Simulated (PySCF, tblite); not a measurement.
# C7H11FGeO: geometry, infrared bands and NMR shifts

Aim: predict the infrared bands and NMR shifts of C7H11FGeO (`C=[C](C(C)C)[Ge@H]1[O]C=[C]1F`).

Programs: tblite 0.8.0 and PySCF 2.14.0, with density-fitted response routines of our own. Each step states its level of theory. These are calculated values for one molecule in the gas phase, unless marked as measured. Atoms count from 0, in the outputs and in this text.

**1. The molecule as given**

21 atoms, charge 0, multiplicity 1; geometry from: force field or distance geometry start.

Bonds of the start (Å): C0–C1 1.34, C1–C2 1.48, C2–C3 1.51, C2–C4 1.52, C1–Ge5 1.91, Ge5–O6 1.77, O6–C7 1.37, C7–C8 1.31, C8–F9 1.37, C8–Ge5 1.87, C0–H10 1.11, C0–H11 1.08, C2–H12 1.12, C3–H13 1.10, C3–H14 1.11, C3–H15 1.13, C4–H16 1.13, C4–H17 1.12, C4–H18 1.10, Ge5–H19 1.53, C7–H20 1.10.

**2. Relaxing the molecule with GFN2-xTB**

The job: settings as JSON, then the geometry in Å.

```
{"job": {"kind": "relax", "xc": "GFN2-xTB", "basis": "xTB"}, "charge": 0, "multiplicity": 1}
C     -0.507700    -2.206000     0.196900
C     -0.365200    -0.897700    -0.041000
C     -1.496500     0.003200     0.280700
C     -1.112400     1.119500     1.216800
C     -1.853400     0.665000    -1.040000
Ge     1.304200    -0.291800    -0.737900
O      1.795000     1.206500     0.071800
C      2.900700     0.738000     0.723200
C      2.844000    -0.504900     0.297700
F      3.667200    -1.571100     0.567100
H     -1.460400    -2.610100     0.600900
H      0.317300    -2.859000    -0.027700
H     -2.376400    -0.562700     0.680300
H     -1.293200     2.075400     0.709400
H     -0.046500     1.076100     1.515900
H     -1.718900     1.095300     2.167200
H     -1.110400     1.500200    -1.200700
H     -1.703000    -0.024100    -1.908600
H     -2.842200     1.138800    -1.048100
H      1.441200    -0.317500    -2.262900
H      3.607900     1.243600     1.393200
```

Run with:

```sh
> OMP_NUM_THREADS=1 python probes_run.py task.json out
```

This one command runs all jobs of the session in turn.

Log:

```text
step      E/eV     max force
  0    -849.08215    4.390
  1    -849.58874    1.821
  2    -849.74746    1.104
  3    -849.83972    0.782
  4    -849.88861    0.458
  5    -849.91899    0.494
  6    -849.94664    0.535
  7    -849.97352    0.452
  8    -849.99243    0.419
  9    -850.00615    0.266
 10    -850.01646    0.315
 11    -850.02580    0.325
 12    -850.03420    0.227
 13    -850.04062    0.180
 14    -850.04512    0.136
 15    -850.04883    0.198
 16    -850.05277    0.229
 17    -850.05742    0.214
 18    -850.06238    0.190
 19    -850.06718    0.191
 20    -850.07163    0.174
 21    -850.07559    0.177
 22    -850.07955    0.184
 23    -850.08422    0.221
 24    -850.08948    0.244
 25    -850.09437    0.202
 26    -850.09828    0.136
 27    -850.10124    0.157
 28    -850.10395    0.218
 29    -850.10737    0.252
 30    -850.11143    0.230
 31    -850.11530    0.166
 32    -850.11832    0.117
 33    -850.12066    0.129
 34    -850.12293    0.164
 35    -850.12533    0.180
 36    -850.12763    0.167
 37    -850.13002    0.150
 38    -850.13311    0.165
 39    -850.13710    0.252
 40    -850.14179    0.336
 41    -850.14815    0.306
 42    -850.15581    0.195
 43    -850.15913    0.153
 44    -850.16322    0.146
 45    -850.16596    0.182
 46    -850.16892    0.189
 47    -850.17322    0.177
 48    -850.18095    0.224
 49    -850.18741    0.274
 50    -850.19437    0.276
 51    -850.20133    0.283
 52    -850.20496    0.369
 53    -850.21642    0.222
 54    -850.22449    0.169
 55    -850.23137    0.172
 56    -850.23628    0.167
 57    -850.24021    0.148
 58    -850.24354    0.119
 59    -850.24561    0.105
 60    -850.24723    0.082
 61    -850.24842    0.065
 62    -850.24940    0.076
 63    -850.25032    0.080
 64    -850.25114    0.072
 65    -850.25186    0.067
 66    -850.25250    0.070
 67    -850.25311    0.059
 68    -850.25368    0.045
 69    -850.25413    0.055
 70    -850.25451    0.057
 71    -850.25495    0.057
 72    -850.25550    0.060
 73    -850.25611    0.056
 74    -850.25659    0.041
 75    -850.25690    0.036
 76    -850.25713    0.039
 77    -850.25737    0.041
 78    -850.25758    0.036
 79    -850.25776    0.031
 80    -850.25788    0.022
 81    -850.25795    0.017
 82    -850.25800    0.016
 83    -850.25805    0.015
 84    -850.25811    0.014
 85    -850.25815    0.014
 86    -850.25820    0.014
 87    -850.25824    0.017
 88    -850.25829    0.020
 89    -850.25835    0.019
 90    -850.25843    0.022
 91    -850.25852    0.022
 92    -850.25861    0.021
 93    -850.25871    0.022
 94    -850.25881    0.025
 95    -850.25890    0.028
 96    -850.25899    0.022
 97    -850.25906    0.018
 98    -850.25911    0.016
 99    -850.25918    0.020
100    -850.25926    0.023
101    -850.25934    0.021
102    -850.25941    0.018
103    -850.25947    0.018
104    -850.25954    0.022
105    -850.25962    0.024
106    -850.25970    0.014
107    -850.25973    0.010
108    -850.25975    0.007
```

The steps of the relaxation: (not every step is listed)

```csv
step,energy from step 0 (eV),largest force (eV/Å)
0,0.0000,4.3904
1,-0.5066,1.8205
2,-0.6653,1.1042
3,-0.7576,0.7820
4,-0.8065,0.4577
5,-0.8368,0.4940
6,-0.8645,0.5351
7,-0.8914,0.4519
8,-0.9103,0.4188
17,-0.9753,0.2140
26,-1.0161,0.1356
35,-1.0432,0.1799
44,-1.0811,0.1460
53,-1.1343,0.2216
62,-1.1673,0.0762
71,-1.1728,0.0568
80,-1.1757,0.0217
89,-1.1762,0.0187
98,-1.1770,0.0162
103,-1.1773,0.0180
104,-1.1774,0.0218
105,-1.1775,0.0238
106,-1.1775,0.0145
107,-1.1776,0.0102
108,-1.1776,0.0073
```

Distances of close pairs at the start and the end, largest changes first:

```csv
bond,before (Å),after (Å),change (Å)
Ge5–O6,1.772,1.922,+0.150
Ge5–C8,1.868,1.971,+0.103
C1–Ge5,1.908,1.994,+0.086
C3–H15,1.128,1.088,-0.040
C4–H16,1.129,1.092,-0.038
C0–H10,1.111,1.080,-0.031
C4–H17,1.119,1.089,-0.030
C8–F9,1.374,1.348,-0.026
```

The end geometry stands in the next job.

**3. Harmonic vibrations with GFN2-xTB**

The job: settings as JSON, then the geometry in Å.

```
{"job": {"kind": "ir", "xc": "GFN2-xTB", "basis": "xTB"}, "charge": 0, "multiplicity": 1}
C     -0.577009    -2.192796     0.516743
C     -0.464695    -0.957250     0.052898
C     -1.583331     0.044267     0.098108
C     -1.361943     0.983970     1.284298
C     -1.656133     0.840348    -1.200431
Ge     1.291483    -0.368852    -0.686279
O      1.915714     1.264412     0.112373
C      3.044964     0.651926     0.553550
C      3.021079    -0.636923     0.219314
F      3.945721    -1.588248     0.456546
H     -1.505111    -2.561190     0.928800
H      0.247706    -2.887606     0.507524
H     -2.525377    -0.497682     0.244764
H     -2.169656     1.709196     1.346890
H     -0.422278     1.518485     1.160461
H     -1.323592     0.421829     2.214579
H     -0.743744     1.427453    -1.320924
H     -1.765745     0.173990    -2.054866
H     -2.502916     1.522559    -1.181663
H      1.359534    -0.096063    -2.191900
H      3.766407     1.245117     1.093445
```

Log:

```text
mode    cm-1     km/mol
  1      23.5      0.19
  2      55.0      0.33
  3      60.3      0.14
  4      84.0      0.90
  5     158.9      0.41
  6     192.6      0.98
  7     232.0      0.54
  8     254.1     23.88
  9     265.9      5.82
 10     273.4      2.06
 11     299.3      1.26
 12     327.2     39.01
 13     350.0     26.04
 14     364.8     26.71
 15     443.4     15.14
 16     514.2     47.10
 17     523.5     14.21
 18     533.3     18.15
 19     543.7     15.24
 20     638.2     41.08
 21     648.1    171.19
 22     709.4     13.55
 23     826.5     29.36
 24     852.1      2.21
 25     908.4     31.51
 26     946.3      3.37
 27     964.0      5.31
 28     984.3      0.41
 29    1039.1     10.01
 30    1083.5     92.40
 31    1122.2    211.03
 32    1135.8      2.46
 33    1169.0      1.99
 34    1192.2    114.85
 35    1197.4     24.48
 36    1291.9      5.13
 37    1303.8      4.66
 38    1395.6      5.92
 39    1407.2      2.45
 40    1412.1      3.07
 41    1475.8      2.00
 42    1485.4      1.35
 43    1493.5      7.75
 44    1495.9      6.06
 45    1655.2      6.54
 46    1666.3      5.29
 47    1772.9    462.07
 48    2911.9     54.76
 49    2982.7     39.17
 50    3015.2     31.67
 51    3033.8      3.93
 52    3035.7     24.16
 53    3037.6     32.65
 54    3038.7     49.32
 55    3064.3     24.17
 56    3067.0     37.63
 57    3092.8     26.78
```

Which atoms move in the most intense modes:

```csv
cm⁻¹,km/mol,atoms
514,47.1,"C1 44 %, C2 11 %"
648,171.2,"H19 45 %, O6 19 %, F9 16 %"
1084,92.4,"H20 45 %, O6 33 %, C7 22 %"
1122,211.0,"C8 58 %, F9 19 %, C7 17 %"
1192,114.8,"H20 35 %, C7 25 %, O6 12 %"
1773,462.1,H19 98 %
2912,54.8,H12 92 %
3039,49.3,"H13 49 %, H18 35 %"
```

**4. NMR shieldings: PBE0/pcSseg-1**

Same as in step 3 but for these lines:

```diff
@@ -1,2 +1,2 @@
-{"job": {"kind": "ir", "xc": "GFN2-xTB", "basis": "xTB"}, "charge": 0, "multiplicity": 1}
+{"job": {"kind": "nmr", "xc": "PBE0", "basis": "pcSseg-1"}, "charge": 0, "multiplicity": 1}
 C     -0.577009    -2.192796     0.516743
```

Level: GIAO PBE0/pcSseg-1 NMR shielding, non-relativistic, gas phase.

Log:

```text
coarse grid: 81352 points
cycle   1  E = -2524.1356300095  dE =  6.841e-01  |g| = 1.209e+00  |ddm| = 4.290e+00
cycle   2  E = -2523.7052591653  dE =  4.304e-01  |g| = 1.887e+00  |ddm| = 2.041e+00
cycle   3  E = -2524.2788276384  dE = -5.736e-01  |g| = 4.745e-01  |ddm| = 1.613e+00
cycle   4  E = -2524.3226998224  dE = -4.387e-02  |g| = 1.138e-01  |ddm| = 4.399e-01
cycle   5  E = -2524.3246113128  dE = -1.911e-03  |g| = 4.587e-02  |ddm| = 1.195e-01
cycle   6  E = -2524.3250349819  dE = -4.237e-04  |g| = 1.152e-02  |ddm| = 4.486e-02
cycle   7  E = -2524.3250621616  dE = -2.718e-05  |g| = 3.139e-03  |ddm| = 1.231e-02
cycle   8  E = -2524.3250642579  dE = -2.096e-06  |g| = 1.078e-03  |ddm| = 3.125e-03
final grid: 173400 points
cycle   9  E = -2524.3252151171  dE =  5.804e-07  |g| = 1.980e-03  |ddm| = 3.705e-03
cycle  10  E = -2524.3252126633  dE =  2.454e-06  |g| = 3.696e-03  |ddm| = 4.755e-03
cycle  11  E = -2524.3252160874  dE = -3.424e-06  |g| = 1.865e-04  |ddm| = 3.125e-03
cycle  12  E = -2524.3252160946  dE = -7.235e-09  |g| = 4.498e-05  |ddm| = 1.829e-04
cycle  13  E = -2524.3252160950  dE = -4.206e-10  |g| = 1.312e-05  |ddm| = 4.448e-05
converged SCF energy = -2524.3252160950

GIAO shielding tensors (ppm)
atom      isotropic    diamagn.    paramagn.     s11        s22        s33       span
  0 C       55.629     252.902    -197.273    -55.137     69.647    152.378    207.514
  1 C       16.834     266.329    -249.495    -87.302     13.038    124.766    212.068
  2 C      142.292     245.541    -103.249    127.891    136.775    162.210     34.319
  3 C      159.308     249.463     -90.155    139.241    154.908    183.774     44.532
  4 C      161.551     250.313     -88.762    151.803    152.789    180.061     28.259
  5 Ge    1250.452    2754.970   -1504.518   1092.948   1238.857   1419.550    326.602
  6 O      252.043     399.550    -147.507    148.999    297.103    310.026    161.027
  7 C       31.032     253.159    -222.127    -46.254     55.967     83.382    129.636
  8 C       32.480     262.579    -230.099    -36.867     60.587     73.721    110.588
  9 F      331.482     469.562    -138.080    308.139    335.945    350.362     42.223
 10 H       25.453      31.597      -6.144     22.036     24.522     29.802      7.767
 11 H       26.017      31.579      -5.563     22.479     24.047     31.524      9.045
 12 H       29.153      33.400      -4.247     26.357     27.088     34.015      7.658
 13 H       30.660      30.631       0.029     26.512     27.686     37.782     11.271
 14 H       29.952      31.573      -1.621     24.758     30.668     34.430      9.672
 15 H       30.586      31.507      -0.921     26.982     28.234     36.542      9.560
 16 H       30.683      31.961      -1.278     26.378     31.678     33.992      7.614
 17 H       30.368      30.963      -0.595     26.713     27.907     36.486      9.774
 18 H       30.392      30.151       0.241     26.176     27.631     37.369     11.193
 19 H       24.669      28.214      -3.545     18.884     20.740     34.384     15.500
 20 H       24.460      28.551      -4.091     22.538     24.109     26.734      4.196
```

Wall time 54 s (1 thread of Arm Neoverse V2, shared host); peak memory 1.1 GiB.

The references, computed at this level on geometries of the same kind, shield at (ppm): 1H TMS 31.72, 13C TMS 186.9, 19F CFCl3 170.9, 17O H2O 336.1, 73Ge GeMe4 1331. Their shielding less the atom's gives the shift. The references are single molecules in the gas phase, so shifts against H2O, NH3, PH3, H3PO4 or CFCl3 are not on the usual liquid scales and can be off by tens of ppm. Atoms listed in one row are averaged.

```
        atoms                                                     environment  σ (ppm)  δ (ppm)
           C1                                 fully substituted alkene carbon     16.8    170.1
           C7                                    alkene carbon bearing oxygen     31.0    155.9
           C8                   β carbon of an enol-ether or enamine type C=C     32.5    154.4
           C0                                            terminal =CH2 carbon     55.6    131.3
           C2                                                  allylic sp3 CH    142.3     44.6
           C3                                                   methyl carbon    159.3     27.6
           C4                                                   methyl carbon    161.6     25.4
          H20                     hydrogen on an alkene carbon bearing oxygen    24.46     7.26
          H19  hydrogen on a germanium bonded to 2 C, O, in a 4-membered ring    24.67     7.05
          H10                              hydrogen on a terminal =CH2 carbon    25.45     6.26
          H11                              hydrogen on a terminal =CH2 carbon    26.02     5.70
          H12                                   hydrogen on an allylic sp3 CH    29.15     2.56
H13, H14, H15                                     hydrogen on a methyl carbon    30.40     1.32
H16, H17, H18                                     hydrogen on a methyl carbon    30.48     1.24
          Ge5             germanium bonded to 2 C, O, H, in a 4-membered ring     1250       81
           O6                    oxygen bonded to C, Ge, in a 4-membered ring    252.0     84.0
           F9                                                vinylic fluorine    331.5   -160.5
```

The run also stored atomic charges by several schemes (e):

```
atoms  Mulliken    IAO  Hirshfeld  ESP fit
   C0     -0.05  -0.30      -0.09    -0.46
   C1     -0.58  -0.19      -0.06    -0.18
   C2     -0.30  -0.09      -0.02     0.47
   C3     -0.21  -0.42      -0.12    -0.53
   C4     -0.23  -0.42      -0.12    -0.60
  Ge5      0.91   0.89       0.45     0.64
   O6     -0.63  -0.58      -0.25    -0.48
   C7      0.20   0.04      -0.01     0.06
   C8     -0.08  -0.05      -0.07    -0.17
   F9     -0.27  -0.26      -0.11    -0.13
```

Mayer bond orders: C0–C1 1.98, C1–C2 0.98, C2–C3 1.01, C2–C4 1.03, C1–Ge5 0.82, Ge5–O6 0.69, O6–C7 1.01, C7–C8 1.63, C8–F9 0.94, C8–Ge5 0.93.

Ring of atoms Ge5, O6, C7, C8: NICS(0) -7.2, NICS(1) -1.3, NICS(1)zz 2.7 ppm (means of both faces).

**5. Outcome**

```
                                                              quantity                                             value
                             strongest single infrared mode (GFN2-xTB)                             1773 cm⁻¹, 462 km/mol
                                          zero-point energy (GFN2-xTB)                                     98.7 kcal/mol
                                13C shifts against TMS (PBE0/pcSseg-1)  170.1, 155.9, 154.4, 131.3, 44.6, 27.6, 25.4 ppm
1H shifts against TMS (PBE0/pcSseg-1, means over atoms taken as alike)      7.26, 7.05, 6.26, 5.70, 2.56, 1.32, 1.24 ppm
                             73Ge shifts against GeMe4 (PBE0/pcSseg-1)                                            81 ppm
                                17O shifts against H2O (PBE0/pcSseg-1)                                          84.0 ppm
                              19F shifts against CFCl3 (PBE0/pcSseg-1)                                        -160.5 ppm
```

**Reading.** Relaxing lowered the energy by 1.178 eV in 108 steps; the close pair that moved most is Ge5–O6, from 1.772 to 1.922 Å. All 57 modes are real, so the xTB geometry is a minimum. The strongest single mode, at 1773 cm⁻¹, moves mainly H19. GFN2-xTB is a fitted tight-binding method: band positions and strengths are rough. Its intensities can rank the bands wrongly. The most deshielded hydrogen is H20 (hydrogen on an alkene carbon bearing oxygen), at 7.26 ppm: olefinic region. At PBE0/pcSseg-1: The widest tensor belongs to Ge5: span 327 ppm, with a paramagnetic part of -1505 ppm. Spin-orbit coupling is left out, which matters for shieldings and couplings at and beside the heavy atoms.
